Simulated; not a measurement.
# Ca2Ta3O: from a guess to a relaxed structure

Where does this trial cell of Ca2Ta3O go when cell and atoms are let free?

Computed with an electronic-structure code (DFT PBE, scalar-relativistic, plane waves, PAW, unless a step's input says otherwise).

## (1) The system as given

The structure is hexagonal, space group P6/mmm (No. 191). The conventional cell has a = 4.382 Å, b = 4.382 Å, c = 7.996 Å, α = 90.00°, β = 90.00°, γ = 120.00°. Around Ca (site symmetry 6mm) lie 1 O at 2.25 Å. Ta (site symmetry mmm) has 4 Ta at 2.19 Å and 2 O at 2.19 Å as nearest neighbours. Around O (site symmetry 6/mmm) lie 6 Ta at 2.19 Å and 2 Ca at 2.25 Å.

As a file:

```
Ca Ta O
1.0
     4.38192    0.00000    0.00000
    -2.19096    3.79485    0.00000
     0.00000    0.00000    7.99641
Ca Ta O
2 3 1
Cartesian
  0.0000 0.0000 1.7516
  0.0000 0.0000 6.2448
  2.1910 0.0000 3.9982
  -1.0955 1.8974 3.9982
  1.0955 1.8974 3.9982
  0.0000 0.0000 3.9982
```

A structure generator made this guess: random cell by space group and Wyckoff sites (P6/mmm, No. 191). The dimensions are guesses.

## (2) A first look at the guess

input.yaml reads:

```yaml
crystal:
  lattice:
    - [4.38191989, 0.0, 0.0]
    - [-2.19095994, 3.79485394, 0.0]
    - [0.0, 0.0, 7.99640919]
  atoms:
    - { symbol: Ca, position: [0.0, 0.0, 0.2190493] }
    - { symbol: Ca, position: [0.0, 0.0, 0.7809507] }
    - { symbol: Ta, position: [0.5, 0.0, 0.5] }
    - { symbol: Ta, position: [0.0, 0.5, 0.5] }
    - { symbol: Ta, position: [0.5, 0.5, 0.5] }
    - { symbol: O, position: [0.0, 0.0, 0.5] }
basis:
  ecutwfc: 420
kpoints:
  mp_grid: { grid: [6, 6, 2] }
hamiltonian:
  xc: pbe
scf:
  occupations: { method: gaussian, width: 0.1 }
  lower_state_search: "off"
output:
  forces: true
  stress: true
  eigenvalues: true
```

Launch:

```bash
$ dft run input.yaml --threads 1 --pin off --max-ram 2560MiB --backend cpu --events-out ev --progress --plain --runs-dir out
```

Standard output (excerpt; [...] marks lines left out):

```text
[...]
SCF converged after 9 iterations
Free energy (F): -33983.326073 eV
[...]
E sigma→0 (E₀):  -33983.323862 eV
Entropy (-TS):   -0.004421 eV (-0.737 meV/atom)
Fermi energy:    11.298420 eV
[...]
--- Forces (eV/Å), atoms counted from 1 ---
  atom   1  Ca     0.00000000    -0.00000000    -1.12245167
  atom   2  Ca    -0.00000000    -0.00000000     1.12245167
  atom   3  Ta     0.00000000     0.00000000     0.00000000
  atom   4  Ta     0.00000000     0.00000000     0.00000000
  atom   5  Ta     0.00000000     0.00000000     0.00000000
  atom   6  O     -0.00000000     0.00000000     0.00000000
[...]
--- Stress (GPa, compression-positive) ---
       76.723549       0.000000       0.000000
        0.000000      76.723549       0.000000
        0.000000       0.000000      11.909055
  P = ⅓ Tr σ = 55.1187 GPa (551.187 kbar)
--- Band table (eV; the first three rows and the last of 14) ---
[...]
```

It took 2.7 s on 1 thread of Intel Xeon 6975P-C (Granite Rapids), shared host; peak memory 0.43 GiB.

Read-out: pressure 55.1 GPa, largest force 1.12 eV/Å, gap on this mesh none (metal). A guess like this is first relaxed loosely on the coarse mesh.

## (3) Spin check on a coarse mesh

Changes to input.yaml since step 2:

```diff
@@ -8,5 +8,5 @@
     - { symbol: Ca, position: [0.0, 0.0, 0.7809507] }
-    - { symbol: Ta, position: [0.5, 0.0, 0.5] }
-    - { symbol: Ta, position: [0.0, 0.5, 0.5] }
-    - { symbol: Ta, position: [0.5, 0.5, 0.5] }
+    - { symbol: Ta, position: [0.5, 0.0, 0.5], spin: 1.0 }
+    - { symbol: Ta, position: [0.0, 0.5, 0.5], spin: 1.0 }
+    - { symbol: Ta, position: [0.5, 0.5, 0.5], spin: 1.0 }
     - { symbol: O, position: [0.0, 0.0, 0.5] }
@@ -25 +25,4 @@
   eigenvalues: true
+  populations: true
+magnetization:
+  spin_polarized: true
```

Launch:

```bash
$ dft run input.yaml --threads 1 --pin off --max-ram 2560MiB --backend cpu --events-out ev --progress --plain --runs-dir out
```

Standard output (excerpt; [...] marks lines left out):

```text
[...]
SCF converged after 15 iterations
Magnetization: 0.0000 μB (32.5000 up, 32.5000 down)
Absolute magnetization: 0.0000 μB (∫|ρ↑−ρ↓|, with the PAW one-centre terms)
Spin contamination: 0.0000 ħ² per cell (⟨S²⟩ above its minimum at these occupations)
[...]
        0.000000       0.000000      11.908855
  P = ⅓ Tr σ = 55.1185 GPa (551.185 kbar)
--- Band table (eV; the first three rows and the last of 28) ---
[...]
--- Löwdin populations: 6 sites ---
  site symbol       q [e]    m [muB]
     0     Ca      8.8809     0.0000
     1     Ca      8.8809     0.0000
     2     Ta     13.2129     0.0000
     3     Ta     13.2129     0.0000
     4     Ta     13.2129     0.0000
     5      O      6.6507    -0.0000
  spilling = 0.014600 (of n_electrons = 65.000000)
```

It took 8.2 s on 1 thread of Intel Xeon 6975P-C (Granite Rapids), shared host; peak memory 0.5 GiB.

By site:

```tsv
atom	Löwdin electrons
Ca1	8.88
Ca2	8.88
Ta3	13.21
Ta4	13.21
Ta5	13.21
O6	6.65
```

The Löwdin counts miss 0.95 of the 65 electrons, which the atomic orbitals do not span, so they are no charges.

The same cell is solved with trial moments on Ta. The largest site moment that stays is 0.00 μB and the cell's total 0.00 μB. The workflow keeps spin only above 0.25 μB on a site, so the next run goes without spin.

(Part 1 of 3 ends here.)
